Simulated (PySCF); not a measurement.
**GaH3O2 (SMILES [OH][GaH][OH]): MP2/6-31G(d,p) (spherical functions)**

Aim: the vertical ionisation energy of GaH3O2 at MP2/6-31G** (spherical functions), from 2 runs. 

The results are computed with PySCF 2.14.0.

### 1 The system as given

The species is GaH3O2 (6 atoms), meant as a singlet with charge 0. As SMILES, `[OH][GaH][OH]`. Geometry: a GFN2-xTB relaxation, a rough one for these elements and not checked as a minimum. This is one conformer, not always the lowest.

Bond lengths: O1–Ga2 1.729 Å, Ga2–O3 1.718 Å, O1–H4 0.953 Å, Ga2–H5 1.506 Å, O3–H6 0.956 Å. Angles: O1–Ga2–O3 117.3°, O1–Ga2–H5 128.7°, O3–Ga2–H5 114.0°, Ga2–O1–H4 133.8°, Ga2–O3–H6 129.0°.

### 2 The energy at MP2/6-31G(d,p) (spherical functions)

Contents of mol.xyz:

```xyz
6
GaH3O2
O     -1.254040    -0.563290    -0.429550
Ga     0.154520     0.409590    -0.188950
O      1.305530    -0.139690     0.962070
H     -2.019770    -0.487170    -0.991090
H      0.530990     1.703340    -0.861870
H      1.282770    -0.922790     1.509390
```

Contents of input.py:

```python
# [OH][GaH][OH]
from pyscf import gto, scf, mp

mol = gto.M(
    atom='mol.xyz',
    verbose=3,
    basis='6-31g**',
    max_memory=1860,
    spin=0,
)

calc0 = scf.RHF(mol)
calc0.conv_tol = 1e-10
calc0.kernel()
if not calc0.converged:
    calc0 = calc0.newton().run(calc0.mo_coeff, calc0.mo_occ)

pt = mp.MP2(calc0, frozen=11).run()
energy = pt.e_tot
print('E = %.10f Eh' % energy)
```

The run is started by

```
$ OMP_NUM_THREADS=1 python input.py
```

Output:

```text
converged SCF energy = -2074.47819399719
E(RMP2) = -2075.09418556514  E_corr = -0.615991567951172
E(SCS-RMP2) = -2075.06212746613  E_corr = -0.583933468936635
E = -2075.0941855651 Eh
```

Wall time 2 s (1 thread of Arm Neoverse V1, shared host); peak memory 0.17 GiB.

### 3 The doublet cation at the same level

Contents of input.py:

```python
from pyscf import gto, scf, mp

system = gto.M(
    atom='''
O       -1.254040      -0.563290      -0.429550
Ga       0.154520       0.409590      -0.188950
O        1.305530      -0.139690       0.962070
H       -2.019770      -0.487170      -0.991090
H        0.530990       1.703340      -0.861870
H        1.282770      -0.922790       1.509390
''',
    max_memory=1860,
    spin=1,
    basis='6-31g**',
    verbose=4,
    charge=1,
)

hf = scf.UHF(system)
hf.conv_tol = 1e-10
hf.kernel()
if not hf.converged:
    hf = hf.newton().run(hf.mo_coeff, hf.mo_occ)

pt = mp.MP2(hf, frozen=11).run()
energy = pt.e_tot
print('Final energy', energy)
```

The run is started by

```
$ OMP_NUM_THREADS=1 python input.py
```

Output:

```text
PySCF version 2.14.0

[INPUT] num. atoms = 6
[INPUT] num. electrons = 49
[INPUT] charge = 1
[INPUT] spin (= nelec alpha-beta = 2S) = 1
[INPUT] symmetry False subgroup None
[INPUT] Mole.unit = angstrom
[INPUT] Symbol           X                Y                Z      unit          X                Y                Z       unit  Magmom
[INPUT]  1 O     -1.254040000000  -0.563290000000  -0.429550000000 AA   -2.369792149250  -1.064463828706  -0.811731856807 Bohr   0.0
[INPUT]  2 Ga     0.154520000000   0.409590000000  -0.188950000000 AA    0.292000480768   0.774012923361  -0.357063751237 Bohr   0.0
[INPUT]  3 O      1.305530000000  -0.139690000000   0.962070000000 AA    2.467094147403  -0.263975842340   1.818048812660 Bohr   0.0
[INPUT]  4 H     -2.019770000000  -0.487170000000  -0.991090000000 AA   -3.816812134613  -0.920617876104  -1.872888664795 Bohr   0.0
[INPUT]  5 H      0.530990000000   1.703340000000  -0.861870000000 AA    1.003425674883   3.218846097017  -1.628698254979 Bohr   0.0
[INPUT]  6 H      1.282770000000  -0.922790000000   1.509390000000 AA    2.424083980808  -1.743820370487   2.852333715157 Bohr   0.0

nuclear repulsion = 202.769278646914
number of shells = 33
number of NR pGTOs = 170
number of NR cGTOs = 75
basis = 6-31g**
ecp = {}

******** <class 'pyscf.scf.uhf.UHF'> ********
method = UHF
initial guess = minao
damping factor = 0
level_shift factor = 0
DIIS = <class 'pyscf.scf.diis.CDIIS'>
diis_start_cycle = 1
diis_space = 8
diis_damp = 0
SCF conv_tol = 1e-10
SCF conv_tol_grad = None
SCF max_cycles = 50
direct_scf = True
direct_scf_tol = 1e-13
number electrons alpha = 25  beta = 24
Set gradient conv threshold to 1e-05
init E= -2073.96330902198
[... the frontier-level lines of each cycle are left out ...]

cycle= 1 E= -2073.92354993203  delta_E= 0.0398  |g|= 0.497  |ddm|= 1.69
cycle= 2 E= -2074.0140509341  delta_E= -0.0905  |g|= 0.369  |ddm|= 0.646
cycle= 3 E= -2074.06321232824  delta_E= -0.0492  |g|= 0.0627  |ddm|= 0.229
cycle= 4 E= -2074.07229893336  delta_E= -0.00909  |g|= 0.0501  |ddm|= 0.136
cycle= 5 E= -2074.0776423862  delta_E= -0.00534  |g|= 0.0409  |ddm|= 0.0888
cycle= 6 E= -2074.08481111885  delta_E= -0.00717  |g|= 0.0385  |ddm|= 0.129
cycle= 7 E= -2074.09153112739  delta_E= -0.00672  |g|= 0.0282  |ddm|= 0.137
cycle= 8 E= -2074.09673551474  delta_E= -0.0052  |g|= 0.0231  |ddm|= 0.16
cycle= 9 E= -2074.09841036866  delta_E= -0.00167  |g|= 0.00897  |ddm|= 0.0952
cycle= 10 E= -2074.09870790785  delta_E= -0.000298  |g|= 0.00705  |ddm|= 0.0431
cycle= 11 E= -2074.09885355504  delta_E= -0.000146  |g|= 0.00224  |ddm|= 0.0366
cycle= 12 E= -2074.09886362708  delta_E= -1.01e-05  |g|= 0.00201  |ddm|= 0.0119
cycle= 13 E= -2074.0988644777  delta_E= -8.51e-07  |g|= 0.00186  |ddm|= 0.0111
cycle= 14 E= -2074.09886956984  delta_E= -5.09e-06  |g|= 0.000497  |ddm|= 0.00544
cycle= 15 E= -2074.09887001556  delta_E= -4.46e-07  |g|= 0.000178  |ddm|= 0.00126
cycle= 16 E= -2074.09887006081  delta_E= -4.52e-08  |g|= 0.000117  |ddm|= 0.000705
cycle= 17 E= -2074.09887007914  delta_E= -1.83e-08  |g|= 1.92e-05  |ddm|= 0.000292
cycle= 18 E= -2074.09887008001  delta_E= -8.68e-10  |g|= 1.19e-05  |ddm|= 5.14e-05
cycle= 19 E= -2074.09887008052  delta_E= -5.1e-10  |g|= 1.13e-05  |ddm|= 2.61e-05
cycle= 20 E= -2074.09887008099  delta_E= -4.64e-10  |g|= 1.13e-05  |ddm|= 2.2e-05
cycle= 21 E= -2074.09887008087  delta_E= 1.11e-10  |g|= 1.13e-05  |ddm|= 5.62e-06
cycle= 22 E= -2074.09887008092  delta_E= -4.23e-11  |g|= 1.13e-05  |ddm|= 2.02e-06
cycle= 23 E= -2074.09887008059  delta_E= 3.27e-10  |g|= 1.12e-05  |ddm|= 1.51e-05
cycle= 24 E= -2074.09887007989  delta_E= 7.03e-10  |g|= 1.11e-05  |ddm|= 3.21e-05
cycle= 25 E= -2074.09887007895  delta_E= 9.39e-10  |g|= 1.1e-05  |ddm|= 4.3e-05
cycle= 26 E= -2074.09887007318  delta_E= 5.76e-09  |g|= 9.83e-06  |ddm|= 0.000287
cycle= 27 E= -2074.09887006573  delta_E= 7.45e-09  |g|= 8.1e-06  |ddm|= 0.000448
cycle= 28 E= -2074.09887005889  delta_E= 6.84e-09  |g|= 6.05e-06  |ddm|= 0.000595
cycle= 29 E= -2074.09887005591  delta_E= 2.98e-09  |g|= 3.78e-06  |ddm|= 0.000478
cycle= 30 E= -2074.09887005519  delta_E= 7.23e-10  |g|= 1.44e-06  |ddm|= 0.000313
cycle= 31 E= -2074.09887005513  delta_E= 5.64e-11  |g|= 6.82e-07  |ddm|= 7.37e-05
Extra cycle  E= -2074.09887005514  delta_E= -5.46e-12  |g|= 4.47e-07  |ddm|= 1.18e-06
converged SCF energy = -2074.09887005514  <S^2> = 0.76992182  2S+1 = 2.0198236

******** <class 'pyscf.mp.ump2.UMP2'> ********
nocc = (np.int64(14), np.int64(13)), nmo = (64, 64)
frozen orbitals 11
E(UMP2) = -2074.66449252916  E_corr = -0.565622474027086
E(SCS-UMP2) = -2074.63592604895  E_corr = -0.537055993811081
E_corr(same-spin) = -0.163489586563179
E_corr(oppo-spin) = -0.402132887463907
Final energy -2074.6644925291644
```

It took 3.6 s on 1 thread of Arm Neoverse V1, shared host; peak memory 0.18 GiB.

### 4 Results

At MP2/6-31G** (spherical functions), 11 core orbitals frozen:

| quantity | value |
| --- | --- |
| singlet GaH3O2: total energy | -2075.09419 Eh |
| singlet GaH3O2: dipole moment (Hartree–Fock density) | 1.70 D |
| singlet GaH3O2: HOMO energy (Hartree–Fock orbitals) | -12.44 eV |
| singlet GaH3O2: LUMO energy (Hartree–Fock orbitals) | 2.38 eV |
| singlet GaH3O2: HOMO–LUMO gap (Hartree–Fock orbitals) | 14.82 eV |
| singlet GaH3O2: correlation energy (11 core orbitals frozen) | -616.0 mEh |
| doublet cation: total energy | -2074.66449 Eh |
| doublet cation: HOMO energy (Hartree–Fock orbitals) (highest over α and β) | -18.44 eV |
| doublet cation: LUMO energy (Hartree–Fock orbitals) (lowest over α and β) | -8.12 eV |
| doublet cation: correlation energy (11 core orbitals frozen) | -565.6 mEh |
| doublet cation: ⟨S²⟩ of the reference determinant | 0.770 |
| vertical ionisation energy (to the doublet cation) | 11.693 eV |

**Reading.** The vertical ionisation energy comes to 11.69 eV (270 kcal/mol). Mulliken charges (singlet GaH3O2) of the mean-field density run from -0.86 on O1 to +1.03 on Ga2; they depend strongly on the basis.
